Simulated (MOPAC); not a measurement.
# CH2SSe (SMILES SC=[Se]): PM6 (COSMO water)

What is the adiabatic singlet–triplet gap of CH2SSe at PM6 (COSMO water)? Input form: an ASE script.

The calculation is run with MOPAC 23.2.5.

6 further runs of the same task are left out: 3 that didn't finish, 3 set aside as unsound or not needed.

### Step 1. The molecule

The species is CH2SSe (5 atoms), meant as a singlet with charge 0. As SMILES, `SC=[Se]`. Geometry: a GFN2-xTB relaxation, a rough one for these elements and not checked as a minimum. This is one conformer, not always the lowest. The run starts from this shape.

Bond lengths: S1–C2 1.721 Å, C2–Se3 1.761 Å, S1–H4 1.335 Å, C2–H5 1.083 Å. Angles: S1–C2–Se3 127.6°, S1–C2–H5 111.1°, Se3–C2–H5 121.3°, C2–S1–H4 97.0°.

### Step 2. A structure relaxation at PM6 (COSMO water)

mol.xyz reads:

```xyz
5

S     -1.266710     0.394990    -0.165010
C      0.184220    -0.359340     0.369740
Se     1.811130    -0.133000    -0.265230
H     -0.719750     1.133840    -1.132710
H     -0.008880    -1.036500     1.193220
```

calc.py reads:

```python
from ase.calculators.mopac import MOPAC
from ase.optimize import BFGS
from ase.io import read

molecule = read("mol.xyz")
pm = MOPAC(label="job", method="PM6", task="1SCF GRADIENTS EPS=78.4 AUX(PRECISION=6) THREADS=1")
molecule.calc = pm
opt = BFGS(molecule, trajectory="opt.traj")
done = opt.run(fmax=0.05, steps=80)
print("converged:", done)
e = molecule.get_potential_energy()
print("E =", round(e, 6), "eV")
print("forces (eV/A):")
for sym, f in zip(molecule.get_chemical_symbols(), molecule.get_forces()):
    print(f"{sym:2s} {f[0]:10.5f} {f[1]:10.5f} {f[2]:10.5f}")
print("dipole (e A):", molecule.get_dipole_moment().round(4))
print("final positions (A):")
for atom in molecule:
    print(f"{atom.symbol:2s} {atom.x:11.6f} {atom.y:11.6f} {atom.z:11.6f}")
```

Run with:

```console
$ export ASE_MOPAC_COMMAND="mopac PREFIX.mop > /dev/null 2>&1"
$ python calc.py
```

What it wrote:

```text
Step          Energy          fmax
BFGS:    0         1.935644        0.988260
BFGS:    1         1.904277        0.582426
BFGS:    2         1.888289        0.499999
BFGS:    3         1.878082        0.483678
BFGS:    4         1.859980        0.512806
BFGS:    5         1.840335        0.550838
BFGS:    6         1.825659        0.359594
BFGS:    7         1.821616        0.148775
BFGS:    8         1.820174        0.150495
BFGS:    9         1.817951        0.127338
BFGS:   10         1.816871        0.110188
BFGS:   11         1.816336        0.058876
BFGS:   12         1.816167        0.034132
converged: True
E = 1.816167 eV
forces (eV/A):
S    -0.01317    0.00947    0.00774
C     0.02882   -0.01014    0.01522
Se   -0.01273    0.00805   -0.01837
H    -0.01778   -0.01800   -0.00839
H     0.01487    0.01062    0.00380
dipole (e A): [-0.8523  0.198  -0.0269]
final positions (A):
S    -1.239009    0.388814   -0.144157
C     0.227563   -0.332119    0.334728
Se    1.934259   -0.227481   -0.189330
H    -0.914339    1.193160   -1.184542
H    -0.008463   -1.022384    1.183311
```

The calculator wrote job.mop:

```
PM6 1SCF GRADIENTS EPS=78.4 AUX(PRECISION=6) THREADS=1 DISP RELSCF=0.0001 
Title: ASE calculation

 S  -1.2390090542803556 1 0.38881393979026857 1 -0.14415683994890546 1
 C  0.2275626236513138 1 -0.3321187054371734 1 0.334728047444307 1
 Se 1.9342591982067345 1 -0.22748076584263396 1 -0.1893300237649953 1
 H  -0.9143393203128769 1 1.1931596436346972 1 -1.1845417589927385 1
 H  -0.008463430877187615 1 -1.0223841197826142 1 1.1833105617075435 1
```

It took 1.5 s on 1 thread of Arm Neoverse N1, shared host.

The path in brief:

| step | energy from the first frame kept (eV) | largest force (eV/Å) |
| --- | --- | --- |
| 0 | 0.0000 | 0.9883 |
| 1 | -0.0314 | 0.5824 |
| 2 | -0.0474 | 0.5000 |
| 3 | -0.0576 | 0.4837 |
| 4 | -0.0757 | 0.5128 |
| 5 | -0.0953 | 0.5508 |
| 6 | -0.1100 | 0.3596 |
| 7 | -0.1140 | 0.1488 |
| 8 | -0.1155 | 0.1505 |
| 9 | -0.1177 | 0.1273 |
| 10 | -0.1188 | 0.1102 |
| 11 | -0.1193 | 0.0589 |
| 12 | -0.1195 | 0.0341 |

After the run. Bond lengths: S1–C2 1.703 Å, C2–Se3 1.788 Å, S1–H4 1.355 Å, C2–H5 1.119 Å. Angles: S1–C2–Se3 135.6°, S1–C2–H5 107.0°, Se3–C2–H5 117.4°, C2–S1–H4 105.1°.

### Step 3. The triplet

job.py reads:

```python
from ase.calculators.mopac import MOPAC
from ase.optimize import BFGS
from ase import Atoms

molecule = Atoms(
    ['S', 'C', 'Se', 'H', 'H'],
    positions=[
        [-1.266710, 0.394990, -0.165010],
        [0.184220, -0.359340, 0.369740],
        [1.811130, -0.133000, -0.265230],
        [-0.719750, 1.133840, -1.132710],
        [-0.008880, -1.036500, 1.193220],
    ],
)
pm = MOPAC(label="job", method="PM6", task="1SCF GRADIENTS EPS=78.4 THREADS=1 AUX(PRECISION=6) UHF TRIPLET")
molecule.calc = pm
opt = BFGS(molecule, trajectory="opt.traj")
done = opt.run(fmax=0.05, steps=80)
print("converged:", done)
e = molecule.get_potential_energy()
print("E =", round(e, 6), "eV")
print("forces (eV/A):")
for sym, f in zip(molecule.get_chemical_symbols(), molecule.get_forces()):
    print(f"{sym:2s} {f[0]:10.5f} {f[1]:10.5f} {f[2]:10.5f}")
print("dipole (e A):", molecule.get_dipole_moment().round(4))
print("final positions (A):")
for atom in molecule:
    print(f"{atom.symbol:2s} {atom.x:11.6f} {atom.y:11.6f} {atom.z:11.6f}")
```

Run with:

```console
$ export ASE_MOPAC_COMMAND="mopac PREFIX.mop > /dev/null 2>&1"
$ python job.py
```

What it wrote:

```text
Step          Energy          fmax
BFGS:    0         2.433395        2.199394
BFGS:    1         2.348022        0.800112
BFGS:    2         2.325861        0.450844
BFGS:    3         2.315987        0.407091
BFGS:    4         2.305942        0.460002
BFGS:    5         2.292541        0.438328
BFGS:    6         2.280714        0.387139
BFGS:    7         2.274582        0.260153
BFGS:    8         2.271450        0.187956
BFGS:    9         2.267354        0.202833
BFGS:   10         2.265388        0.206791
BFGS:   11         2.263072        0.147193
BFGS:   12         2.262204        0.060057
BFGS:   13         2.262068        0.015121
converged: True
E = 2.262068 eV
forces (eV/A):
S     0.00121    0.00776    0.00737
C     0.01268   -0.00447    0.00691
Se   -0.00698    0.00318   -0.00602
H    -0.00797   -0.00779   -0.00905
H     0.00105    0.00132    0.00078
dipole (e A): [ 0.2255  0.0797 -0.1484]
final positions (A):
S    -1.268347    0.402537   -0.156480
C     0.184426   -0.335402    0.344489
Se    1.943006   -0.233006   -0.183107
H    -0.885813    1.200072   -1.186446
H     0.026739   -1.034211    1.181554
```

The calculator wrote job.mop:

```
PM6 1SCF GRADIENTS EPS=78.4 THREADS=1 AUX(PRECISION=6) UHF TRIPLET DISP RELSCF=0.0001 
Title: ASE calculation

 S  -1.2683470768758784 1 0.4025368501047572 1 -0.1564800433135816 1
 C  0.18442619567702265 1 -0.3354021965201348 1 0.34448947333652563 1
 Se 1.9430056385102166 1 -0.23300605650019723 1 -0.18310746233745873 1
 H  -0.8858134413572679 1 1.2000719089140182 1 -1.1864458197807035 1
 H  0.02673868273214676 1 -1.0342105099613266 1 1.181553839399001 1
```

It took 1.8 s on 1 thread of Arm Neoverse N1, shared host.

Step by step:

| step | energy from the first frame kept (eV) | largest force (eV/Å) |
| --- | --- | --- |
| 0 | 0.0000 | 2.1994 |
| 1 | -0.0854 | 0.8001 |
| 2 | -0.1075 | 0.4508 |
| 3 | -0.1174 | 0.4071 |
| 4 | -0.1275 | 0.4600 |
| 5 | -0.1409 | 0.4383 |
| 6 | -0.1527 | 0.3871 |
| 7 | -0.1588 | 0.2602 |
| 8 | -0.1619 | 0.1880 |
| 9 | -0.1660 | 0.2028 |
| 10 | -0.1680 | 0.2068 |
| 11 | -0.1703 | 0.1472 |
| 12 | -0.1712 | 0.0601 |
| 13 | -0.1713 | 0.0151 |

After the run. Bond lengths: S1–C2 1.705 Å, C2–Se3 1.839 Å, S1–H4 1.358 Å, C2–H5 1.102 Å. Angles: S1–C2–Se3 135.0°, S1–C2–H5 112.1°, Se3–C2–H5 113.0°, C2–S1–H4 103.7°.

### Step 4. Outcome

Level: PM6 (COSMO water).

| quantity | value |
| --- | --- |
| singlet: total energy at the end | -17.05389 Eh |
| singlet: dipole moment | 4.20 D |
| singlet: HOMO energy | -8.71 eV |
| singlet: LUMO energy | -1.87 eV |
| singlet: HOMO–LUMO gap | 6.84 eV |
| singlet: heat of formation | 41.9 kcal/mol |
| triplet: total energy at the end | -17.03750 Eh |
| triplet: dipole moment | 1.35 D |
| triplet: HOMO energy (over α and β) | -8.26 eV |
| triplet: heat of formation | 52.2 kcal/mol |
| triplet: ⟨S²⟩ | 2.015 |
| adiabatic energy of the triplet above the singlet (no zero-point term) | 0.446 eV |

**Reading.** The adiabatic energy of the triplet above the singlet (no zero-point term) is 0.45 eV (43.0 kJ/mol). The optimisation (singlet) took 12 steps and changed the energy by -0.119 eV. The optimisation (triplet) took 13 steps and changed the energy by -0.171 eV.
